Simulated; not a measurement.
# NaTaO2: a trial structure relaxed, part 2 of 2

Aim: relax a trial structure of NaTaO2 and see where it ends.

DFT PBE, scalar-relativistic, plane waves, PAW. Earlier steps stand in the parts before.

### 5 Spin check on a coarse mesh

Contents of input.yaml:

```yaml
crystal:
  lattice:
    - [1.4699669917, 0.8486858384, 5.9628667532]
    - [-1.4699669917, 0.8486858384, 5.9628667532]
    - [0.0, -1.6973716767, 5.9628667532]
  atoms:
    - { symbol: Na, position: [0.0, 0.0, 0.0] }
    - { symbol: Ta, position: [0.5, 0.5, 0.5], spin: 1.0 }
    - { symbol: O, position: [0.7564865525, 0.7564865525, 0.7564865525] }
    - { symbol: O, position: [0.2435134475, 0.2435134475, 0.2435134475] }
basis:
  ecutwfc: 420
kpoints:
  mp_grid: { grid: [6, 6, 6] }
hamiltonian:
  xc: pbe
scf:
  occupations: { method: gaussian, width: 0.1 }
  lower_state_search: "off"
output:
  forces: true
  stress: true
  eigenvalues: true
  populations: true
magnetization:
  spin_polarized: true
```

The run is started by

```console
> dft run input.yaml --threads 1 --pin off --max-ram 2560MiB --backend cpu --events-out ev --progress --plain --runs-dir out
```

The log of the run, shortened:

```text
[...]
SCF converged after 16 iterations
Magnetization: 0.0000 μB (17.0000 up, 17.0000 down)
Absolute magnetization: 0.0000 μB (∫|ρ↑−ρ↓|, with the PAW one-centre terms)
Spin contamination: 0.0000 ħ² per cell (⟨S²⟩ above its minimum at these occupations)
[...]
        0.000000       0.070678       0.000000
        0.000000       0.000000       0.134905
  P = ⅓ Tr σ = 0.0921 GPa (0.921 kbar)
--- Band table (eV; the first three rows and the last of 64) ---
[... band rows left out ...]
[...]
--- Löwdin populations: 4 sites ---
  site symbol       q [e]    m [muB]
     0     Na      8.2732     0.0000
     1     Ta     11.9893     0.0000
     2      O      6.8006     0.0000
     3      O      6.8006     0.0000
  spilling = 0.004011 (of n_electrons = 34.000000)
```

It took 6.9 s on 1 thread of AMD EPYC 7R43 (Zen 3), shared host; peak memory 0.39 GiB.

Per atom:

```tsv
atom	Löwdin electrons
Na1	8.27
Ta2	11.99
O3	6.80
O4	6.80
```

The same cell is solved with trial moments on Ta. The largest site moment that stays is 0.00 μB and the cell's total 0.00 μB. The workflow keeps spin only above 0.25 μB on a site, so the next run goes without spin.

### 6 Final relaxation

The end of the coarse run is made exact in the group found at a tolerance of 0.06 Å and reduced to its primitive cell.

Contents of input.yaml:

```yaml
crystal:
  lattice:
    - [1.4699669917, 0.8486858384, 5.9628667532]
    - [-1.4699669917, 0.8486858384, 5.9628667532]
    - [0.0, -1.6973716767, 5.9628667532]
  atoms:
    - { symbol: Na, position: [0.0, 0.0, 0.0] }
    - { symbol: Ta, position: [0.5, 0.5, 0.5] }
    - { symbol: O, position: [0.7564865525, 0.7564865525, 0.7564865525] }
    - { symbol: O, position: [0.2435134475, 0.2435134475, 0.2435134475] }
basis:
  ecutwfc: 420
kpoints:
  mp_grid: { grid: [18, 18, 18] }
hamiltonian:
  xc: pbe
scf:
  occupations: { method: gaussian, width: 0.1 }
output:
  forces: true
  stress: true
  eigenvalues: true
relax:
  adjacent_minimum: "off"
  f_tol: 0.01
  max_steps: 80
  cell: { stress_tol: 0.05 }
```

The run is started by

```console
> dft run input.yaml --threads 1 --pin off --max-ram 2560MiB --backend cpu --events-out ev --progress --plain --runs-dir out
```

The log of the run:

```text
Warning: RAYON_NUM_THREADS=1 ignored (pool sized by the plan → 1); use --threads N
basis.fft_grid_basis auto: the FFT boxes are laid along the combinations [[1, 0, -1], [0, 1, -1], [0, 0, 1]] of the cell's own vectors, 2.940, 2.940 and 6.200 Å long. The dense box has 20×20×45 points. Along the cell's own vectors, as sized, it would have 45×45×45, 5.06 times as many. Of the 12 symmetry operations that the crystal satisfies within crystal.symmetry.tolerance (time reversal apart; of a slab, those that keep its plane) the dense box along the cell's own vectors carries 12, and the one as laid loses 8 of those. basis.fft_grid_basis: typed keeps the cell's own vectors: state it where this run's energies or levels are differenced outside the engine with another run's, or held beside a run that keeps those vectors.
[... 10 set-up lines as earlier in the session ...]
Crystal: 4 atoms, lattice volume = 44.633 Å³
Basis set: ecut = 420 eV, 871 PW (Γ), FFT grids on a1−a3, a2−a3, a3, exchange–correlation on 40×40×90 points (8 copies of the dense FFT grid, shifted against one another)
Bands: 21, of which v1, the nominal top of the filled ones, is band 17 counted from 1 (16 counted from 0)
[... 1 set-up line as earlier in the session ...]
Space group: R-3m (ITA 166), of the structure as read, at distance tolerance 3.5e-5 Å
k-points: 580 of 5832
[... 10 set-up lines as earlier in the session ...]
SCF iter   1: F=—  HF=-12556.485805 eV  |F-HF|=—  |Δ(HF+E_count)|=         —  Δρ=4.91e-3  dr2=2.61e-2  ethr=1.77e-3  ⟨swp⟩=5.6  Hψ=55987  notcnv=0
preconditioner: auto → LDOS  [metal: Δε(μ)=0.025 eV  Ē_g=15.709 eV  σ=0.100 eV  W_gap=0.14  n_scr=16 (ndim 8)  ℏωp=27.2 eV  f_vac=0.029  D(μ)=0.68/eV (n_scr^D=2)  β→1.0]
SCF iter   2: F=—  HF=-12556.482237 eV  |F-HF|=—  |Δ(HF+E_count)|=   3.57e-3  Δρ=2.61e-3  dr2=5.96e-3  ethr=7.67e-5  ⟨swp⟩=2.0  Hψ=20591  notcnv=0
SCF iter   3: F=—  HF=-12556.480799 eV  |F-HF|=—  |Δ(HF+E_count)|=   1.44e-3  Δρ=5.03e-4  dr2=9.89e-5  ethr=1.75e-5  ⟨swp⟩=2.0  Hψ=16252  notcnv=0
SCF iter   4: F=—  HF=-12556.480763 eV  |F-HF|=—  |Δ(HF+E_count)|=   3.61e-5  Δρ=2.09e-4  dr2=1.42e-5  ethr=2.91e-7  ⟨swp⟩=2.0  Hψ=17281  notcnv=0
SCF iter   5: F=—  HF=-12556.480759 eV  |F-HF|=—  |Δ(HF+E_count)|=   3.59e-6  Δρ=2.41e-5  dr2=1.26e-7  ethr=4.17e-8  ⟨swp⟩=2.0  Hψ=16983  notcnv=0
SCF iter   6: F=-12556.480759 eV  HF=-12556.480759 eV  |F-HF|=1.25e-8  |Δ(HF+E_count)|=   8.30e-8  Δρ=6.41e-6  dr2=7.84e-9  ethr=2.94e-10  ⟨swp⟩=4.7  Hψ=45253  notcnv=0
the search or the solves at the SCF's close seem to have found levels that the self-consistency loop had missed (the run counts 2). By its estimate they hold under 1e-12 electrons; where the run keeps them, the occupations were computed again with them
SCF 1 converged in 6 iterations: F = -12556.480759 eV  dr2 = 7.84e-9
relax step   1: F+E_penalty+E_count = -12556.48075941 eV  Δ(F+E_penalty+E_count) = +0.000e0 eV  max|allowed force component| = 7.117e-2 eV/Å  Δτ_max = 0.0000 Å  P = +0.269 GPa  Ω = 44.633 Å³  (6 SCF iters, dr2 threshold 1.00e-7 eV, accepted)
Crystal: 4 atoms, lattice volume = 44.592 Å³
Basis set: ecut = 420 eV, 867 PW (Γ), FFT grids on a1−a3, a2−a3, a3, exchange–correlation on 40×40×90 points (8 copies of the dense FFT grid, shifted against one another)
[... 2 set-up lines as earlier in the session ...]
iter 1 solved again at ethr=2.00e-6 eV; its pass at ethr=3.10e-3 eV (dr2=6.80e-4 eV) is discarded
SCF iter   1: F=—  HF=-12556.481407 eV  |F-HF|=—  |Δ(HF+E_count)|=         —  Δρ=1.19e-3  dr2=6.73e-4  ethr=2.00e-6  ⟨swp⟩=1.8  Hψ=63627  notcnv=0
preconditioner: auto → LDOS  [metal: Δε(μ)=0.031 eV  Ē_g=15.588 eV  σ=0.100 eV  W_gap=0.17  n_scr=16 (ndim 8)  ℏωp=27.2 eV  f_vac=0.029  D(μ)=0.67/eV (n_scr^D=2)  β→1.0]
SCF iter   2: F=—  HF=-12556.481279 eV  |F-HF|=—  |Δ(HF+E_count)|=   1.27e-4  Δρ=5.84e-4  dr2=1.53e-4  ethr=1.98e-6  ⟨swp⟩=2.0  Hψ=20898  notcnv=0
SCF iter   3: F=—  HF=-12556.481198 eV  |F-HF|=—  |Δ(HF+E_count)|=   8.12e-5  Δρ=9.96e-5  dr2=2.96e-6  ethr=4.51e-7  ⟨swp⟩=2.0  Hψ=16246  notcnv=0
SCF iter   4: F=—  HF=-12556.481198 eV  |F-HF|=—  |Δ(HF+E_count)|=   9.18e-9  Δρ=4.29e-5  dr2=6.23e-7  ethr=1.18e-9  ⟨swp⟩=6.0  Hψ=54196  notcnv=0
SCF iter   5: F=-12556.481198 eV  HF=-12556.481198 eV  |F-HF|=4.20e-9  |Δ(HF+E_count)|=   1.44e-7  Δρ=6.15e-6  dr2=7.61e-9  ethr=1.18e-9  ⟨swp⟩=4.7  Hψ=41175  notcnv=0
SCF 2 converged in 5 iterations: F = -12556.481198 eV  dr2 = 7.61e-9
relax step   2: F+E_penalty+E_count = -12556.48119776 eV  Δ(F+E_penalty+E_count) = -4.384e-4 eV  max|allowed force component| = 4.576e-2 eV/Å  Δτ_max = 0.0034 Å  P = +0.161 GPa  Ω = 44.592 Å³  energy of the carried Pulay correction = +1.438e-4 eV  (5 SCF iters, dr2 threshold 4.00e-7 eV, accepted)
Crystal: 4 atoms, lattice volume = 44.649 Å³
iter 1 solved again at ethr=3.34e-7 eV; its pass at ethr=3.10e-3 eV (dr2=1.14e-4 eV) is discarded
SCF iter   1: F=—  HF=-12556.481601 eV  |F-HF|=—  |Δ(HF+E_count)|=         —  Δρ=5.11e-4  dr2=1.38e-4  ethr=3.34e-7  ⟨swp⟩=2.7  Hψ=62415  notcnv=0
preconditioner: auto → LDOS  [metal: Δε(μ)=0.030 eV  Ē_g=15.599 eV  σ=0.100 eV  W_gap=0.17  n_scr=16 (ndim 8)  ℏωp=27.2 eV  f_vac=0.029  D(μ)=0.68/eV (n_scr^D=2)  β→1.0]
SCF iter   2: F=—  HF=-12556.481540 eV  |F-HF|=—  |Δ(HF+E_count)|=   6.12e-5  Δρ=2.34e-4  dr2=2.91e-5  ethr=3.34e-7  ⟨swp⟩=2.0  Hψ=20902  notcnv=0
SCF iter   3: F=-12556.481531 eV  HF=-12556.481531 eV  |F-HF|=1.26e-7  |Δ(HF+E_count)|=   8.85e-6  Δρ=3.15e-5  dr2=3.25e-7  ethr=1.18e-9  ⟨swp⟩=4.4  Hψ=55909  notcnv=0
SCF 3 converged in 3 iterations: F = -12556.481531 eV  dr2 = 3.25e-7
relax step   3: F+E_penalty+E_count = -12556.48153114 eV  Δ(F+E_penalty+E_count) = -3.334e-4 eV  max|allowed force component| = 2.522e-3 eV/Å  Δτ_max = 0.0015 Å  P = +0.038 GPa  Ω = 44.649 Å³  energy of the carried Pulay correction = -5.448e-5 eV  (3 SCF iters, dr2 threshold 4.00e-7 eV, accepted)
Crystal: 4 atoms, lattice volume = 44.657 Å³
Basis set: ecut = 420 eV, 873 PW (Γ), FFT grids on a1−a3, a2−a3, a3, exchange–correlation on 40×40×90 points (8 copies of the dense FFT grid, shifted against one another)
iter 1 solved again at ethr=1.28e-9 eV; its pass at ethr=3.10e-3 eV (dr2=4.34e-7 eV) is discarded
SCF iter   1: F=—  HF=-12556.481540 eV  |F-HF|=—  |Δ(HF+E_count)|=         —  Δρ=3.94e-5  dr2=4.44e-7  ethr=1.28e-9  ⟨swp⟩=2.0  Hψ=60501  notcnv=0
preconditioner: auto → LDOS  [metal: Δε(μ)=0.031 eV  Ē_g=15.595 eV  σ=0.100 eV  W_gap=0.17  n_scr=16 (ndim 8)  ℏωp=27.2 eV  f_vac=0.029  D(μ)=0.68/eV (n_scr^D=2)  β→1.0]
SCF iter   2: F=—  HF=-12556.481505 eV  |F-HF|=—  |Δ(HF+E_count)|=   3.50e-5  Δρ=2.13e-5  dr2=1.66e-7  ethr=1.28e-9  ⟨swp⟩=2.0  Hψ=21475  notcnv=0
SCF iter   3: F=-12556.481505 eV  HF=-12556.481505 eV  |F-HF|=3.85e-9  |Δ(HF+E_count)|=   5.11e-8  Δρ=5.26e-6  dr2=7.31e-9  ethr=2.86e-11  ⟨swp⟩=3.4  Hψ=53012  notcnv=0
SCF 4 converged in 3 iterations: F = -12556.481505 eV  dr2 = 7.31e-9
relax step   4: F+E_penalty+E_count = -12556.48150527 eV  Δ(F+E_penalty+E_count) = +2.587e-5 eV  max|allowed force component| = 2.018e-3 eV/Å  Δτ_max = 0.0002 Å  P = +0.014 GPa  Ω = 44.657 Å³  energy of the carried Pulay correction = -8.322e-5 eV  (3 SCF iters, dr2 threshold 9.71e-9 eV, accepted)
Initial wavefunctions: pseudopotential atomic-orbital guess (no wavefunctions were taken with the density)
iter 1 solved again at ethr=2.20e-8 eV; its pass at ethr=3.10e-3 eV (dr2=7.46e-6 eV) is discarded
SCF iter   1: F=—  HF=-12556.481534 eV  |F-HF|=—  |Δ(HF+E_count)|=         —  Δρ=1.45e-4  dr2=2.40e-7  ethr=2.20e-8  ⟨swp⟩=3.7  Hψ=90102  notcnv=0
SCF iter   2: F=—  HF=-12556.481596 eV  |F-HF|=—  |Δ(HF+E_count)|=   6.28e-5  Δρ=1.10e-5  dr2=3.96e-8  ethr=7.06e-10  ⟨swp⟩=2.0  Hψ=21477  notcnv=0
SCF iter   3: F=—  HF=-12556.481596 eV  |F-HF|=—  |Δ(HF+E_count)|=   7.06e-9  Δρ=8.66e-6  dr2=2.38e-8  ethr=1.16e-10  ⟨swp⟩=2.0  Hψ=17425  notcnv=0
SCF iter   4: F=—  HF=-12556.481596 eV  |F-HF|=—  |Δ(HF+E_count)|=   2.20e-9  Δρ=3.43e-6  dr2=3.74e-9  ethr=6.99e-11  ⟨swp⟩=2.0  Hψ=15147  notcnv=0
SCF iter   5: F=—  HF=-12556.481596 eV  |F-HF|=—  |Δ(HF+E_count)|=  6.60e-10  Δρ=7.22e-7  dr2=1.64e-10  ethr=1.10e-11  ⟨swp⟩=2.0  Hψ=16223  notcnv=0
SCF iter   6: F=-12556.481596 eV  HF=-12556.481596 eV  |F-HF|=7.28e-12  |Δ(HF+E_count)|=  2.18e-11  Δρ=7.88e-8  dr2=1.83e-12  ethr=1.00e-12  ⟨swp⟩=5.0  Hψ=42271  notcnv=0
SCF 5 converged in 6 iterations: F = -12556.481596 eV  dr2 = 1.83e-12
relax step   5: F+E_penalty+E_count = -12556.48159645 eV  Δ(F+E_penalty+E_count) = -9.118e-5 eV  max|allowed force component| = 2.086e-3 eV/Å  Δτ_max = 0.0000 Å  P = +0.017 GPa  Ω = 44.657 Å³  stress off target by 5.41e-2 GPa  SCF on the basis re-selected at this cell (its energy is not comparable with the rows above)  (6 SCF iters)
basis re-selected at this cell: Δ(F+E_penalty+E_count) = -9.118e-5 eV, ΔP = +0.003 GPa vs the last step (what re-selecting the basis moved, of the pressure what is left beyond the Pulay correction that the steps carried, after the strain that the cell walked since its last selection, with what the two solves' SCF thresholds leave and, on support functions, any second-order correction that the steps lacked; it is no measure of the basis error at this ecutwfc). This SCF's stress stands 5.41e-2 GPa from its target on what of the cell is left free (relax.cell.stress_tol is 5.00e-2 GPa) and its largest allowed force component is 2.09e-3 eV/Å (relax.f_tol is 1.00e-2 eV/Å): not within both, so this SCF does not close the relaxation
Crystal: 4 atoms, lattice volume = 44.667 Å³
iter 1 solved again at ethr=3.65e-10 eV; its pass at ethr=3.10e-3 eV (dr2=1.24e-7 eV) is discarded
SCF iter   1: F=—  HF=-12556.481602 eV  |F-HF|=—  |Δ(HF+E_count)|=         —  Δρ=3.46e-5  dr2=1.74e-7  ethr=3.65e-10  ⟨swp⟩=3.1  Hψ=68185  notcnv=0
SCF iter   2: F=—  HF=-12556.481567 eV  |F-HF|=—  |Δ(HF+E_count)|=   3.52e-5  Δρ=1.71e-5  dr2=9.39e-8  ethr=3.65e-10  ⟨swp⟩=2.0  Hψ=21851  notcnv=0
SCF iter   3: F=—  HF=-12556.481567 eV  |F-HF|=—  |Δ(HF+E_count)|=   2.74e-8  Δρ=5.67e-6  dr2=8.80e-9  ethr=2.76e-10  ⟨swp⟩=2.0  Hψ=19337  notcnv=0
SCF iter   4: F=-12556.481567 eV  HF=-12556.481567 eV  |F-HF|=3.46e-11  |Δ(HF+E_count)|=   1.57e-9  Δρ=7.90e-7  dr2=1.30e-10  ethr=2.15e-11  ⟨swp⟩=4.1  Hψ=38622  notcnv=0
SCF 6 converged in 4 iterations: F = -12556.481567 eV  dr2 = 1.30e-10
relax step   6: F+E_penalty+E_count = -12556.48156658 eV  Δ(F+E_penalty+E_count) = +2.987e-5 eV  max|allowed force component| = 3.052e-4 eV/Å  Δτ_max = 0.0003 Å  P = +0.000 GPa  Ω = 44.667 Å³  energy of the carried Pulay correction = -3.270e-5 eV  (4 SCF iters, dr2 threshold 7.31e-9 eV, accepted)
iter 1 solved again at ethr=2.08e-8 eV; its pass at ethr=3.10e-3 eV (dr2=7.07e-6 eV) is discarded
SCF iter   1: F=—  HF=-12556.481636 eV  |F-HF|=—  |Δ(HF+E_count)|=         —  Δρ=3.38e-6  dr2=1.40e-9  ethr=2.08e-8  ⟨swp⟩=3.7  Hψ=90397  notcnv=0
SCF iter   2: F=—  HF=-12556.481601 eV  |F-HF|=—  |Δ(HF+E_count)|=   3.42e-5  Δρ=3.28e-6  dr2=3.31e-9  ethr=4.11e-12  ⟨swp⟩=3.0  Hψ=26007  notcnv=0
SCF iter   3: F=—  HF=-12556.481601 eV  |F-HF|=—  |Δ(HF+E_count)|=  3.55e-10  Δρ=7.97e-7  dr2=1.22e-10  ethr=4.11e-12  ⟨swp⟩=2.0  Hψ=19160  notcnv=0
SCF iter   4: F=-12556.481601 eV  HF=-12556.481601 eV  |F-HF|=7.28e-12  |Δ(HF+E_count)|=  2.93e-10  Δρ=3.56e-7  dr2=3.43e-11  ethr=1.00e-12  ⟨swp⟩=5.3  Hψ=48220  notcnv=0
SCF 7 converged in 4 iterations: F = -12556.481601 eV  dr2 = 3.43e-11
relax step   7: F+E_penalty+E_count = -12556.48160147 eV  Δ(F+E_penalty+E_count) = -3.490e-5 eV  max|allowed force component| = 3.105e-4 eV/Å  Δτ_max = 0.0000 Å  P = +0.001 GPa  Ω = 44.667 Å³  stress off target by 1.49e-3 GPa  SCF on the basis re-selected at this cell (its energy is not comparable with the rows above)  (4 SCF iters)
basis re-selected at this cell: Δ(F+E_penalty+E_count) = -3.490e-5 eV, ΔP = +0.001 GPa vs the last step (what re-selecting the basis moved, of the pressure what is left beyond the Pulay correction that the steps carried, after the strain that the cell walked since its last selection, with what the two solves' SCF thresholds leave and, on support functions, any second-order correction that the steps lacked; it is no measure of the basis error at this ecutwfc). This SCF's stress stands 1.49e-3 GPa from its target on what of the cell is left free (relax.cell.stress_tol is 5.00e-2 GPa) and its largest allowed force component is 3.10e-4 eV/Å (relax.f_tol is 1.00e-2 eV/Å): within both
SCF converged after 4 iterations
Free energy (F): -12556.481601 eV
Harris-Foulkes:  -12556.481601 eV  (|F-HF|=7.28e-12)
Internal energy: -12556.478209 eV  (E = F + TS)
E sigma→0 (E₀):  -12556.479905 eV
Entropy (-TS):   -0.003392 eV (-0.848 meV/atom)
Fermi energy:    13.646305 eV
--- Per-component energies (eV) ---
  E_band       = -290.268241
  E_kinetic    = 840.724831
  E_local      = -2270.943448  (includes V_loc(G=0)·N_el)
  E_nonlocal   = 225.832985
  E_hartree    = 791.507569
  E_xc         = -406.852569
  E_vxc        = -444.973915  (∫ρ·V_xc dr)
  E_paw        = -8975.836471  (= ΣΔE_a)
  E_vpaw       = -223.929026  (= ΣTr[D̂ρ^β])
  E_aug_tail   = 0.005081  (compensation charges beyond the density's cutoff)
  E_ewald      = -2760.916187
  E_smearing   = -0.003392  (= −TS)
  E_closure    = -0.000000  (closes the sum)
  Σ components = -12556.481601   (vs F -12556.481601, Δ=0.00e0)
--- Forces (eV/Å), atoms counted from 1 ---
  atom   1  Na     0.00000000    -0.00000000     0.00000000
  atom   2  Ta     0.00000000     0.00000000    -0.00000000
  atom   3  O     -0.00000000     0.00000000     0.00031048
  atom   4  O      0.00000000    -0.00000000    -0.00031048
  max |Σ_I F_I| component: 4.63e-18 eV/Å
--- Stress (GPa, compression-positive) ---
        0.000982       0.000000       0.000000
        0.000000       0.000982       0.000000
        0.000000       0.000000       0.001493
  P = ⅓ Tr σ = 0.0012 GPa (0.012 kbar)
--- Band table (eV; the first three rows and the last of 580) ---
  k-point 0: bands = ["-55.4207", "-38.8542", "-22.0745", "-21.5250", "-21.5250", "-10.8273", "-10.6818", "-10.6818", "-7.0063", "-5.7537", "5.1270", "8.2029", "8.2029", "8.9099", "10.0106", "10.0106", "12.5676", "14.1844", "14.1844", "15.3191", "17.6709"]
  k-point 1: bands = ["-55.4184", "-38.8533", "-22.0675", "-21.5585", "-21.5320", "-10.8239", "-10.6920", "-10.6836", "-6.9630", "-5.7651", "5.2082", "8.0223", "8.2236", "9.0319", "9.7997", "9.9606", "12.6335", "14.0954", "14.2653", "15.4865", "17.5591"]
  k-point 2: bands = ["-55.4118", "-38.8506", "-22.0475", "-21.6538", "-21.5521", "-10.8140", "-10.7212", "-10.6889", "-6.8403", "-5.7968", "5.4383", "7.6897", "8.2750", "9.1791", "9.2763", "9.8309", "12.7901", "13.8885", "14.5003", "15.8940", "17.4488"]
  k-point 579: bands = ["-55.4207", "-38.8543", "-22.0739", "-21.5250", "-21.5250", "-10.8521", "-10.6818", "-10.6818", "-6.7786", "-5.9851", "5.6369", "7.8289", "8.2321", "8.2321", "9.9573", "9.9573", "13.3333", "14.2016", "14.2016", "16.2990", "17.4208"]
--- Relaxed structure (5 steps of the walk, 5 accepted, 2 SCFs on fresh bases) ---
  F+E_penalty+E_count = -12556.48160147 eV   max|allowed force component| = 3.105e-4 eV/Å   (the final SCF, on the basis selected at the relaxed cell)
  cell:  # Å, volume = 44.6666 Å³
    - [1.4675936183935867, 0.847315570657247, 5.986606163608304]
    - [-1.4675936183935867, 0.847315570657247, 5.986606163608304]
    - [-3.725752946731221e-35, -1.6946311412642956, 5.986606163615409]
  atoms:
    - { symbol: Na, position: [7.576069093773913e-22, 7.576069093773343e-22, 7.576069094287303e-22] }
    - { symbol: Ta, position: [0.5, 0.5, 0.5] }
    - { symbol: O, position: [0.7564042266399355, 0.7564042266399355, 0.7564042266399355] }
    - { symbol: O, position: [0.2435957733600645, 0.2435957733600645, 0.2435957733600645] }
```

It took 3.5 min on 1 thread of AMD EPYC 7R43 (Zen 3), shared host; peak memory 0.75 GiB.

Step by step:

```csv
step,energy from step 1 (eV/cell),largest force component (eV/Å),pressure (GPa),volume (Å³)
1,0.0000,0.0712,0.27,44.63
2,-0.0004,0.0458,0.16,44.59
3,-0.0008,0.0025,0.04,44.65
4,-0.0007,0.0020,0.01,44.66
5,-0.0008,0.0021,0.02,44.66
6,-0.0008,0.0003,0.00,44.67
7,-0.0008,0.0003,0.00,44.67
```

Step 1 is the start. Steps 5, 7 each repeat the geometry before them on a plane-wave basis chosen anew, so the energy can jump there without any move.

Lengths and angles in the start's conventional setting:

|  | before | after | change |
| --- | --- | --- | --- |
| a (Å) | 2.940 | 2.935 | -0.2 % |
| b (Å) | 2.940 | 2.935 | -0.2 % |
| c (Å) | 17.889 | 17.960 | +0.4 % |
| volume (Å³/atom) | 11.16 | 11.17 | +0.1 % |
| shortest distance (Å) | 2.184 | 2.186 | +0.1 % |
| space group (0.01 Å) | R-3m | R-3m | same |

The run keeps the 12 symmetry operations of the start, so it could not have lowered the symmetry.

### 7 Changing settings: ecutwfc 550 eV

Contents of input.yaml:

```yaml
crystal:
  lattice:
    - [1.4675936184, 0.8473155707, 5.9866061636]
    - [-1.4675936184, 0.8473155707, 5.9866061636]
    - [0.0, -1.6946311413, 5.9866061636]
  atoms:
    - { symbol: Na, position: [0.0, 0.0, 0.0] }
    - { symbol: Ta, position: [0.5, 0.5, 0.5] }
    - { symbol: O, position: [0.7564042266, 0.7564042266, 0.7564042266] }
    - { symbol: O, position: [0.2435957734, 0.2435957734, 0.2435957734] }
basis:
  ecutwfc: "550 eV"
kpoints:
  mp_grid: { grid: [18, 18, 18] }
hamiltonian:
  xc: pbe
scf:
  occupations: { method: gaussian, width: 0.1 }
output:
  forces: true
  eigenvalues: true
  stress: true
```

The run is started by

```console
> dft run input.yaml --threads 1 --pin off --max-ram 2560MiB --backend cpu --events-out ev --progress --plain --runs-dir out
```

The log of the run, shortened:

```text
Warning: RAYON_NUM_THREADS=1 ignored (pool sized by the plan → 1); use --threads N
[...]
[... 5 set-up lines as earlier in the session ...]
[...]
Crystal: 4 atoms, lattice volume = 44.667 Å³
[...]
  atom   1  Na    -0.00000000     0.00000000    -0.00000000
  atom   2  Ta    -0.00000000    -0.00000000    -0.00000000
  atom   3  O     -0.00000000     0.00000000     0.00169761
  atom   4  O      0.00000000    -0.00000000    -0.00169761
[...]
--- Stress (GPa, compression-positive) ---
        0.007870       0.000000       0.000000
        0.000000       0.007870      -0.000000
        0.000000      -0.000000      -0.005139
  P = ⅓ Tr σ = 0.0035 GPa (0.035 kbar)
--- Band table (eV; the first three rows and the last of 580) ---
[... band rows left out ...]
[...]
```

Wall time 34 s (1 thread of AMD EPYC 7R43 (Zen 3), shared host); peak memory 0.86 GiB.

```tsv
run	ending	energy change	pressure (GPa)	gap (eV)	force (eV/Å)	cycles	time
step 6	converged	0	0.0	0.00	0.00	-	3.5 min
variant	converged	-3.0 meV/atom	0.0	0.00	0.00	6	34 s
```

Changing the cutoff moves the energy by -3.0 meV/atom. More plane waves (550 against 420 eV) lower the energy, so the reference carries about that much basis error.

### 8 Summary of results

This closing draws on all 2 parts.

| quantity | value |
| --- | --- |
| symmetry at the end (tolerance 0.05 Å) | space group R-3m (No. 166) |
| conventional cell | a = 2.935 Å, b = 2.935 Å, c = 17.960 Å, α = 90.00°, β = 90.00°, γ = 120.00° |
| volume | 11.17 Å³/atom |
| energy over the elements (uncorrected; H, N, O, F and Cl as molecules) | -1.97 eV/atom |
| gap on the mesh | none (metal) |

In words: The space group R-3m (No. 166) is kept, at nearly the size of the first guess. A negative formation energy is needed for stability but isn't enough; other structures and compounds were not set against it here. No finished test with a distortion of lower symmetry is shown, so the end may be a saddle point. The runs treat Ta without spin-orbit coupling. Other magnetic orders were not searched.
